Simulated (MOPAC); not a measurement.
**MoN2H2Cl2 (SMILES [NH]=[Mo](=[NH])([Cl])[Cl]): PM6-D3**

What is the adiabatic ionisation energy of MoN2H2Cl2 at PM6-D3? 

The calculation is run with MOPAC 23.2.5.

1 further run of the same task is left out (set aside as unsound or not needed).

### Step 1. The system as given

MoN2H2Cl2: 7 atoms, total charge 0, spin state singlet. SMILES: `[NH]=[Mo](=[NH])([Cl])[Cl]`. All atoms were displaced at random from a relaxed shape. The run starts from this shape.

Bond lengths: N1–Mo2 1.684 Å, Mo2–N3 1.710 Å, Mo2–Cl4 2.277 Å, Mo2–Cl5 2.259 Å, N1–H6 1.039 Å, N3–H7 1.013 Å. Angles: N1–Mo2–N3 109.0°, N1–Mo2–Cl4 107.8°, N1–Mo2–Cl5 108.6°, N3–Mo2–Cl4 107.8°, N3–Mo2–Cl5 107.5°, Cl4–Mo2–Cl5 115.9°, Mo2–N1–H6 153.6°, Mo2–N3–H7 152.1°.

### Step 2. A geometry optimisation at PM6-D3

The input, job.mop:

```
PM6-D3 PRECISE MULLIK EF CYCLES=300 DISP GNORM=0.02 AUX(PRECISION=6) THREADS=1
job Cl2H2MoN2

N -1.051386 1 0.559235 1 0.829595 1
Mo -0.095449 1 0.067354 1 -0.467090 1
N 1.285045 1 -0.742861 1 0.135719 1
Cl -1.297804 1 -1.427686 1 -1.692689 1
Cl 0.621029 1 1.902841 1 -1.572831 1
H -1.263572 1 0.669897 1 1.841041 1
H 1.853356 1 -1.100079 1 0.894722 1
```

Launch:

```sh
$ mopac job.mop
```

job.out:

```text
MOPAC v23.2.5
PM6-D3 CALCULATION RESULTS
[...]
 *  GNORM      - EXIT WHEN GRADIENT NORM DROPS BELOW 0.020
[...]
           Empirical Formula: H2 N2 Mo Cl2  =     7 atoms
      MOLECULAR POINT GROUP   :   C2v
[...]
 CYCLE:     1 TIME:   0.008 TIME LEFT:  2.00D  GRAD.:   161.381 HEAT: -2.889646
[...]
 CYCLE:    29 TIME:   0.008 TIME LEFT:  2.00D  GRAD.:     0.016 HEAT: -19.64479
[...]
     SCF FIELD WAS ACHIEVED
[...]
                              SUM =        -19.64479 KCAL/MOL = FINAL HEAT OF FORMATION
          TOTAL ENERGY            =      -1090.78949 EV
          ELECTRONIC ENERGY       =      -3086.89467 EV
          CORE-CORE REPULSION     =       1996.10518 EV
          COSMO AREA              =        140.82 SQUARE ANGSTROMS
          COSMO VOLUME            =        132.99 CUBIC ANGSTROMS
          GRADIENT NORM           =          0.01614          =       0.00610 PER ATOM
          IONIZATION POTENTIAL    =          9.753011 EV
          HOMO LUMO ENERGIES (EV) =         -9.753  0.008
          NO. OF FILLED LEVELS    =         16
          MOLECULAR WEIGHT        =        196.8752         POINT GROUP:  C2v
[...]
                             CARTESIAN COORDINATES
   1    N       -1.140443775     0.620936277     0.742319103
   2   Mo       -0.108860393     0.073427871    -0.550430410
   3    N        1.314637666    -0.763204185     0.005304337
   4   Cl       -1.389580199    -1.688740745    -1.506948563
   5   Cl        0.794670416     2.114457349    -1.374045124
   6    H       -1.599818386     0.855510828     1.588732096
   7    H        2.056595911    -1.205916917     0.491083081
           Empirical Formula: H2 N2 Mo Cl2  =     7 atoms
      MOLECULAR POINT GROUP   :   C2v
[...]
              NET ATOMIC CHARGES AND DIPOLE CONTRIBUTIONS
  ATOM NO.   TYPE          CHARGE      No. of ELECS.   s-Pop       p-Pop       d-Pop
    1          N          -0.366287        5.3663     1.57839     3.78790
    2         Mo           1.070768        4.9292     0.21200     0.47319     4.24404
    3          N          -0.366292        5.3663     1.57839     3.78790
    4         Cl          -0.379952        7.3800     1.99221     5.38577     0.00197
    5         Cl          -0.379919        7.3799     1.99221     5.38574     0.00197
    6          H           0.210840        0.7892     0.78916
    7          H           0.210842        0.7892     0.78916
 DIPOLE           X         Y         Z       TOTAL
 POINT-CHG.     0.682    -0.503     3.218     3.327
 HYBRID        -0.135     0.100    -0.638     0.660
 SUM            0.547    -0.404     2.580     2.668
[...]
 * JOB ENDED NORMALLY *
[...]
```

Run time: 0.2 s. Hardware: 1 thread of Arm Neoverse V2, shared host.

Steps, from the record of the run:

| step | energy from the first frame kept (eV) | largest force (eV/Å) |
| --- | --- | --- |
| 0 | 0.0000 | 4.8003 |
| 2 | -0.3872 | 1.2554 |
| 4 | -0.4665 | 1.1089 |
| 6 | -0.5832 | 0.5669 |
| 8 | -0.7082 | 0.3105 |
| 10 | -0.7209 | 0.1711 |
| 12 | -0.7234 | 0.0746 |
| 14 | -0.7245 | 0.0535 |
| 16 | -0.7257 | 0.0754 |
| 18 | -0.7264 | 0.0169 |
| 20 | -0.7265 | 0.0085 |
| 22 | -0.7266 | 0.0057 |
| 24 | -0.7266 | 0.0011 |
| 26 | -0.7266 | 0.0016 |
| 28 | -0.7266 | 0.0004 |

After the run. Bond lengths: N1–Mo2 1.742 Å, Mo2–N3 1.742 Å, Mo2–Cl4 2.379 Å, Mo2–Cl5 2.379 Å, N1–H6 0.991 Å, N3–H7 0.991 Å. Angles: N1–Mo2–N3 113.5°, N1–Mo2–Cl4 102.3°, N1–Mo2–Cl5 102.2°, N3–Mo2–Cl4 102.3°, N3–Mo2–Cl5 102.2°, Cl4–Mo2–Cl5 134.5°, Mo2–N1–H6 169.2°, Mo2–N3–H7 169.2°.

### Step 3. The doublet cation: a geometry optimisation at PM6-D3

The input, job.mop:

```
DISP UHF CYCLES=300 GNORM=0.05 DOUBLET CHARGE=1 PM6-D3 THREADS=1 AUX(PRECISION=6)


N     -1.140444 +1     0.620936 +1     0.742319 +1
Mo    -0.108860 +1     0.073428 +1    -0.550430 +1
N      1.314638 +1    -0.763204 +1     0.005304 +1
Cl    -1.389580 +1    -1.688741 +1    -1.506949 +1
Cl     0.794670 +1     2.114457 +1    -1.374045 +1
H     -1.599818 +1     0.855511 +1     1.588732 +1
H      2.056596 +1    -1.205917 +1     0.491083 +1
```

Launch:

```sh
$ mopac job.mop
```

job.out:

```text
MOPAC v23.2.5
PM6-D3 CALCULATION RESULTS
[...]
 *  GNORM      - EXIT WHEN GRADIENT NORM DROPS BELOW 0.050
[...]
           Empirical Formula: H2 N2 Mo Cl2  =     7 atoms
      MOLECULAR POINT GROUP   :   C2v
[...]
 CYCLE:     1 TIME:   0.016 TIME LEFT:  2.00D  GRAD.:   182.833 HEAT:  190.9508
[...]
 CYCLE:    30 TIME:   0.008 TIME LEFT:  2.00D  GRAD.:     0.042 HEAT:  172.5456
[...]
     SCF FIELD WAS ACHIEVED
[...]
                              SUM =        172.54560 KCAL/MOL = FINAL HEAT OF FORMATION
          TOTAL ENERGY            =      -1082.45566 EV
          ELECTRONIC ENERGY       =      -3097.78845 EV
          CORE-CORE REPULSION     =       2015.33279 EV
          COSMO AREA              =        139.29 SQUARE ANGSTROMS
          COSMO VOLUME            =        130.67 CUBIC ANGSTROMS
          GRADIENT NORM           =          0.04245          =       0.01604 PER ATOM
          IONIZATION POTENTIAL    =         14.567059 EV
          ALPHA SOMO LUMO (EV)    =        -15.048 -5.154
          BETA  SOMO LUMO (EV)    =        -14.567 -6.860
          NO. OF ALPHA ELECTRONS  =         16
          NO. OF BETA  ELECTRONS  =         15
          MOLECULAR WEIGHT        =        196.8752         POINT GROUP:  C2v
[...]
                             CARTESIAN COORDINATES
   1    N       -0.997196973     0.534288714     0.885848023
   2   Mo       -0.119929222     0.081590588    -0.602689348
   3    N        1.245770596    -0.731867989     0.211975934
   4   Cl       -1.346474051    -1.564659248    -1.594881868
   5   Cl        0.712724261     2.019489577    -1.468944048
   6    H       -1.494788379     0.791806055     1.711055253
   7    H        2.012639362    -1.188330361     0.657476473
           Empirical Formula: H2 N2 Mo Cl2  =     7 atoms
      MOLECULAR POINT GROUP   :   C2v
[...]
              NET ATOMIC CHARGES AND DIPOLE CONTRIBUTIONS
  ATOM NO.   TYPE          CHARGE      No. of ELECS.   s-Pop       p-Pop       d-Pop
    1          N          -0.133834        5.1338     1.55406     3.57977
    2         Mo           1.071528        4.9285     0.21812     0.43088     4.27947
    3          N          -0.133874        5.1339     1.55408     3.57979
    4         Cl          -0.160649        7.1606     1.99135     5.16677     0.00254
    5         Cl          -0.160594        7.1606     1.99134     5.16671     0.00254
    6          H           0.258705        0.7413     0.74130
    7          H           0.258718        0.7413     0.74128
 DIPOLE           X         Y         Z       TOTAL
 POINT-CHG.     1.087    -0.803     5.127     5.302
 HYBRID        -0.248     0.182    -1.167     1.207
 SUM            0.839    -0.621     3.960     4.095
[...]
                    (S**2)  =    0.899205
[...]
 * JOB ENDED NORMALLY *
[...]
```

Wall time 0.22 s (1 thread of Arm Neoverse V2, shared host).

The path in brief:

| step | energy from the first frame kept (eV) | largest force (eV/Å) |
| --- | --- | --- |
| 0 | 0.0000 | 6.2244 |
| 2 | -0.3737 | 3.2631 |
| 4 | -0.6894 | 1.9272 |
| 6 | -0.7528 | 0.2386 |
| 8 | -0.7839 | 0.3612 |
| 10 | -0.7935 | 0.1441 |
| 12 | -0.7963 | 0.0537 |
| 14 | -0.7968 | 0.0490 |
| 16 | -0.7976 | 0.0386 |
| 18 | -0.7979 | 0.0440 |
| 20 | -0.7980 | 0.0114 |
| 22 | -0.7981 | 0.0365 |
| 24 | -0.7981 | 0.0077 |
| 26 | -0.7981 | 0.0066 |
| 28 | -0.7981 | 0.0015 |
| 29 | -0.7981 | 0.0010 |

After the run. Bond lengths: N1–Mo2 1.786 Å, Mo2–N3 1.786 Å, Mo2–Cl4 2.280 Å, Mo2–Cl5 2.280 Å, N1–H6 0.997 Å, N3–H7 0.997 Å. Angles: N1–Mo2–N3 96.4°, N1–Mo2–Cl4 106.3°, N1–Mo2–Cl5 106.3°, N3–Mo2–Cl4 106.3°, N3–Mo2–Cl5 106.3°, Cl4–Mo2–Cl5 130.1°, Mo2–N1–H6 179.4°, Mo2–N3–H7 179.4°.

### Step 4. What came out

Level: PM6-D3.

| quantity | value |
| --- | --- |
| run 1, PM6-D3: total energy at the end | -40.08577 Eh |
| run 1, PM6-D3: dipole moment | 2.67 D |
| run 1, PM6-D3: HOMO energy | -9.75 eV |
| run 1, PM6-D3: LUMO energy | 0.01 eV |
| run 1, PM6-D3: HOMO–LUMO gap | 9.76 eV |
| run 1, PM6-D3: dispersion energy | -7.18 kJ/mol |
| run 1, PM6-D3: heat of formation | -19.6 kcal/mol |
| doublet cation: total energy at the end | -39.77951 Eh |
| doublet cation: HOMO energy (over α and β) | -14.57 eV |
| doublet cation: LUMO energy (over α and β) | -6.86 eV |
| doublet cation: dispersion energy | -7.15 kJ/mol |
| doublet cation: heat of formation | 172.5 kcal/mol |
| doublet cation: ⟨S²⟩ | 0.899 |
| adiabatic ionisation energy (to the doublet cation, no zero-point term) | 8.334 eV |

**Reading.** The adiabatic ionisation energy (to the doublet cation, no zero-point term) is 8.33 eV (192 kcal/mol). The optimisation (run 1, PM6-D3) took 28 steps and changed the energy by -0.727 eV. Mulliken charges (run 1, PM6-D3) run from -0.58 on N3 to +1.80 on Mo2. ⟨S²⟩ (doublet cation) is 0.90 where a pure doublet has 0.75: the reference is spin-contaminated. The optimisation (doublet cation) took 29 steps and changed the energy by -0.798 eV.
